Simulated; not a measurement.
**Sc3InC: a trial structure relaxed**

Where does Sc3InC go from the start given, lithium niobate type (R3c, No. 161)?

Computed with an electronic-structure code (DFT PBE, scalar-relativistic, plane waves, PAW, unless a step's input says otherwise).

### Step 1. Starting point

It takes space group R3c (No. 161, trigonal). Conventional cell: a = 6.287 Å, b = 6.287 Å, c = 16.936 Å, α = 90.00°, β = 90.00°, γ = 120.00°. Around Sc (site symmetry 1) lie 2 In at 2.29 to 2.60 Å and 2 C at 2.51 to 2.76 Å. In (site symmetry 3) has 6 Sc at 2.29 to 2.60 Å in its first shell of neighbours. C (site symmetry 3) is surrounded by 6 Sc at 2.51 to 2.76 Å.

As a file:

```
Sc In C
1.0
     3.14365    1.81499    5.64548
    -3.14365    1.81499    5.64548
     0.00000   -3.62997    5.64548
Sc In C
6 2 2
Direct
  0.11165 0.35879 0.72087
  0.72087 0.11165 0.35879
  0.35879 0.72087 0.11165
  0.22087 0.85879 0.61165
  0.85879 0.61165 0.22087
  0.61165 0.22087 0.85879
  0.00006 0.00006 0.00006
  0.50006 0.50006 0.50006
  0.28030 0.28030 0.28030
  0.78030 0.78030 0.78030
```

### Step 2. Quick check of gap, pressure and forces

Contents of input.yaml:

```yaml
crystal:
  lattice:
    - [3.1436468957, 1.8149853816, 5.6454801687]
    - [-3.1436468957, 1.8149853816, 5.6454801687]
    - [0.0, -3.629970763, 5.6454801687]
  atoms:
    - { symbol: Sc, position: [0.11165, 0.35879, 0.72087] }
    - { symbol: Sc, position: [0.72087, 0.11165, 0.35879] }
    - { symbol: Sc, position: [0.35879, 0.72087, 0.11165] }
    - { symbol: Sc, position: [0.22087, 0.85879, 0.61165] }
    - { symbol: Sc, position: [0.85879, 0.61165, 0.22087] }
    - { symbol: Sc, position: [0.61165, 0.22087, 0.85879] }
    - { symbol: In, position: [6.0e-05, 6.0e-05, 6.0e-05] }
    - { symbol: In, position: [0.50006, 0.50006, 0.50006] }
    - { symbol: C, position: [0.2803, 0.2803, 0.2803] }
    - { symbol: C, position: [0.7803, 0.7803, 0.7803] }
basis:
  ecutwfc: 420
kpoints:
  mp_grid: { grid: [6, 6, 6] }
hamiltonian:
  xc: pbe
scf:
  occupations: { method: gaussian, width: 0.1 }
  lower_state_search: "off"
output:
  forces: true
  stress: true
  eigenvalues: true
```

The run is started by

```console
> dft run input.yaml --threads 1 --pin off --max-ram 2560MiB --backend cpu --events-out ev --progress --plain --runs-dir out
```

Log, cut to the lines that bear on the results:

```text
Warning: RAYON_NUM_THREADS=1 ignored (pool sized by the plan → 1); use --threads N
[...]
Pseudopotentials: kind: paw
Pseudopotential: Sc, paw, valence charge 11, recommended cutoff 420 eV (normal), Sc.paw
Pseudopotential: In, paw, valence charge 13, recommended cutoff 420 eV (normal), In.paw
Pseudopotential: C, paw, valence charge 4, recommended cutoff 420 eV (normal), C.paw
Functional definition: PBE
[...]
Crystal: 10 atoms, lattice volume = 193.268 Å³
Basis set: ecut = 420 eV, 3793 PW (Γ), exchange–correlation on 90×90×90 points (8 copies of the dense FFT grid, shifted against one another)
Bands: 60, of which v1, the nominal top of the filled ones, is band 50 counted from 1 (49 counted from 0)
Symmetry: 6 space group operations
[...]
Entropy (-TS):   -0.003869 eV (-0.387 meV/atom)
Fermi energy:    10.563861 eV
[...]
--- Forces (eV/Å), atoms counted from 1 ---
  atom   1  Sc    -4.20149566     4.08401142     0.99631216
  atom   2  Sc    -1.43610980    -5.68060769     0.99631216
  atom   3  Sc     5.63760547     1.59659627     0.99631216
  atom   4  Sc    -5.63760547     1.59659627     0.99631216
  atom   5  Sc     4.20149566     4.08401142     0.99631216
  atom   6  Sc     1.43610980    -5.68060769     0.99631216
  atom   7  In     0.00000000    -0.00000000    -3.98634479
  atom   8  In     0.00000000    -0.00000000    -3.98634479
[...]
--- Stress (GPa, compression-positive) ---
       24.894163       0.000000      -0.000000
        0.000000      24.894163      -0.000000
       -0.000000      -0.000000      20.314538
  P = ⅓ Tr σ = 23.3676 GPa (233.676 kbar)
--- Band table (eV; the first three rows and the last of 32) ---
[...]
```

Wall time 57 s (1 thread of Arm Neoverse N1, shared host); peak memory 0.57 GiB.

The probe gives pressure 23.4 GPa, largest force 5.94 eV/Å, gap on this mesh 0.14 eV. With stress or forces this large, a rough relaxation on a coarse mesh goes ahead of the careful one.

(Part 1 of 3 ends here.)
